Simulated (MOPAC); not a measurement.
# TiClF3 (SMILES [F][Ti]([F])([F])[Cl]): PM6-D3 (COSMO ε = 2, solvent radius 2 angstrom, surface segments 92)

What is the vertical ionisation energy of TiClF3 at PM6-D3 (COSMO ε = 2, solvent radius 2 angstrom, surface segments 92)? 

Program for the calculation: MOPAC 23.2.5.

6 further runs of the same task are left out: 2 that didn't finish, 4 set aside as unsound or not needed.

## (1) The molecule

The species is TiClF3 (5 atoms), meant as a singlet with charge 0. As SMILES, `[F][Ti]([F])([F])[Cl]`. The shape comes from GFN2-xTB, which is rough for such elements, and wasn't checked as a minimum.

Bond lengths: Ti1–Cl2 2.109 Å, Ti1–F3 1.693 Å, Ti1–F4 1.693 Å, Ti1–F5 1.693 Å. Angles: Cl2–Ti1–F3 105.2°, Cl2–Ti1–F4 105.3°, Cl2–Ti1–F5 105.3°, F3–Ti1–F4 113.3°, F3–Ti1–F5 113.4°, F4–Ti1–F5 113.4°.

## (2) Energy and forces at PM6-D3 (COSMO ε = 2, solvent radius 2 angstrom, surface segments 92)

Contents of run.mop:

```
PM6-D3 1SCF EPS=2 NSPA=92 PRECISE RSOLV=2.0 DISP GRADIENTS MULLIK SINGLET THREADS=1 AUX(PRECISION=6)
gradient of ClF3Ti
[F][Ti]([F])([F])[Cl]
Ti    -0.001580     0.001280    -0.154530
Cl     0.010360    -0.016870     1.954360
F      1.630250     0.009580    -0.606410
F     -0.822550     1.417640    -0.585710
F     -0.816480    -1.411630    -0.607710
```

Launch:

```
$ mopac run.mop
```

run.out:

```text
MOPAC v23.2.5
PM6-D3 CALCULATION RESULTS
[...]
           Empirical Formula: Ti Cl F3  =     5 atoms
      MOLECULAR POINT GROUP   :   C3v
[...]
     SCF FIELD WAS ACHIEVED
[...]
                              SUM =       -304.01807 KCAL/MOL = FINAL HEAT OF FORMATION
          VAN DER WAALS AREA      =        115.58 SQUARE ANGSTROMS
          TOTAL ENERGY            =      -1742.57304 EV
          ELECTRONIC ENERGY       =      -2725.55248 EV
          CORE-CORE REPULSION     =        982.97945 EV
          DIELECTRIC ENERGY       =         -0.05545 EV
          COSMO AREA              =        115.58 SQUARE ANGSTROMS
          COSMO VOLUME            =        107.67 CUBIC ANGSTROMS
          GRADIENT NORM           =        140.46805          =       62.81922 PER ATOM
          IONIZATION POTENTIAL    =         12.336789 EV
          HOMO LUMO ENERGIES (EV) =        -12.337 -2.600
          NO. OF FILLED LEVELS    =         16
[...]
                             CARTESIAN COORDINATES
   1   Ti       -0.001580000     0.001280000    -0.154530000
   2   Cl        0.010360000    -0.016870000     1.954360000
   3    F        1.630250000     0.009580000    -0.606410000
   4    F       -0.822550000     1.417640000    -0.585710000
   5    F       -0.816480000    -1.411630000    -0.607710000
           Empirical Formula: Ti Cl F3  =     5 atoms
      MOLECULAR POINT GROUP   :   C3v
[...]
              NET ATOMIC CHARGES AND DIPOLE CONTRIBUTIONS
  ATOM NO.   TYPE          CHARGE      No. of ELECS.   s-Pop       p-Pop       d-Pop
    1         Ti           1.287968        2.7120     0.02657     0.53477     2.15069
    2         Cl          -0.192963        7.1930     1.99066     5.20084     0.00146
    3          F          -0.365111        7.3651     1.91589     5.44922
    4          F          -0.365006        7.3650     1.91584     5.44916
    5          F          -0.364888        7.3649     1.91583     5.44906
 DIPOLE           X         Y         Z       TOTAL
 POINT-CHG.    -0.005    -0.005     0.388     0.388
 HYBRID        -0.004     0.006    -0.687     0.687
 SUM           -0.010     0.001    -0.299     0.299
[...]
 * JOB ENDED NORMALLY *
[...]
```

It took 0.04 s on 1 thread of Arm Neoverse V1, shared host.

## (3) The doublet cation

Contents of clf3ti.mop:

```
MULLIK RHF DISP GRADIENTS DOUBLET RSOLV=2.0 PRECISE ++
CHARGE=1 EPS=2 NSPA=92 1SCF PM6-D3 AUX(PRECISION=9) THREADS=1
ClF3Ti

Ti    -0.001580     0.001280    -0.154530
Cl     0.010360    -0.016870     1.954360
F      1.630250     0.009580    -0.606410
F     -0.822550     1.417640    -0.585710
F     -0.816480    -1.411630    -0.607710
```

Launch:

```
$ mopac clf3ti.mop
```

clf3ti.out:

```text
MOPAC v23.2.5
PM6-D3 CALCULATION RESULTS
[...]
           Empirical Formula: Ti Cl F3  =     5 atoms
      MOLECULAR POINT GROUP   :   C3v
[...]
     SCF FIELD WAS ACHIEVED
[...]
                              SUM =        -49.51474 KCAL/MOL = FINAL HEAT OF FORMATION
          VAN DER WAALS AREA      =        115.58 SQUARE ANGSTROMS
          TOTAL ENERGY            =      -1731.53673 EV
          ELECTRONIC ENERGY       =      -2714.51617 EV
          CORE-CORE REPULSION     =        982.97945 EV
          DIELECTRIC ENERGY       =      -1007.58169 EV
          COSMO AREA              =        115.58 SQUARE ANGSTROMS
          COSMO VOLUME            =        107.67 CUBIC ANGSTROMS
          GRADIENT NORM           =        162.03667          =       72.46500 PER ATOM
          IONIZATION POTENTIAL    =         17.580071 EV          STATE:   1 DOUBLET ????
          HOMO (SOMO) LUMO (EV)   =      -16.456 (-13.653) -5.888
          NO. OF FILLED LEVELS    =         15
[...]
                             CARTESIAN COORDINATES
   1   Ti       -0.001580000     0.001280000    -0.154530000
   2   Cl        0.010360000    -0.016870000     1.954360000
   3    F        1.630250000     0.009580000    -0.606410000
   4    F       -0.822550000     1.417640000    -0.585710000
   5    F       -0.816480000    -1.411630000    -0.607710000
           Empirical Formula: Ti Cl F3  =     5 atoms
      MOLECULAR POINT GROUP   :   C3v
[...]
              NET ATOMIC CHARGES AND DIPOLE CONTRIBUTIONS
  ATOM NO.   TYPE          CHARGE      No. of ELECS.   s-Pop       p-Pop       d-Pop
    1         Ti           1.481156        2.5188     0.02349     0.49558     1.99978
    2         Cl           0.463400        6.5366     1.99081     4.54379     0.00200
    3          F          -0.304681        7.3047     1.91883     5.38585
    4          F          -0.352037        7.3520     1.91710     5.43494
    5          F          -0.287837        7.2878     1.91935     5.36849
 DIPOLE           X         Y         Z       TOTAL
 POINT-CHG.     0.141    -0.480     5.021     5.046
 HYBRID        -0.006     0.016    -0.564     0.564
 SUM            0.135    -0.464     4.457     4.483
[...]
 * JOB ENDED NORMALLY *
[...]
```

Run time: 0.08 s. Hardware: 1 thread of Arm Neoverse V1, shared host.

## (4) What came out

Level: PM6-D3 (COSMO ε = 2, solvent radius 2 angstrom, surface segments 92).

| quantity | value |
| --- | --- |
| singlet TiClF3: total energy | -64.03838 Eh |
| singlet TiClF3: dipole moment | 0.30 D |
| singlet TiClF3: HOMO energy | -12.34 eV |
| singlet TiClF3: LUMO energy | -2.60 eV |
| singlet TiClF3: HOMO–LUMO gap | 9.74 eV |
| singlet TiClF3: dispersion energy | -3.59 kJ/mol |
| singlet TiClF3: heat of formation at this unrelaxed shape | -304.0 kcal/mol |
| singlet TiClF3: largest force on an atom | 3.278 eV/Å |
| doublet cation: total energy | -63.63280 Eh |
| doublet cation: dispersion energy | -3.59 kJ/mol |
| doublet cation: heat of formation at this unrelaxed shape | -49.5 kcal/mol |
| doublet cation: largest force on an atom | 4.290 eV/Å |
| vertical ionisation energy (to the doublet cation) | 11.036 eV |

In words: The vertical ionisation energy comes to 11.04 eV (1065 kJ/mol). The largest force (singlet TiClF3) is 3.28 eV/Å: the shape isn't a stationary point for this species at this level. Mulliken charges (singlet TiClF3) run from -0.42 on Cl2 to +1.65 on Ti1. Mulliken charges (doublet cation) run from -0.40 on F4 to +1.85 on Ti1.
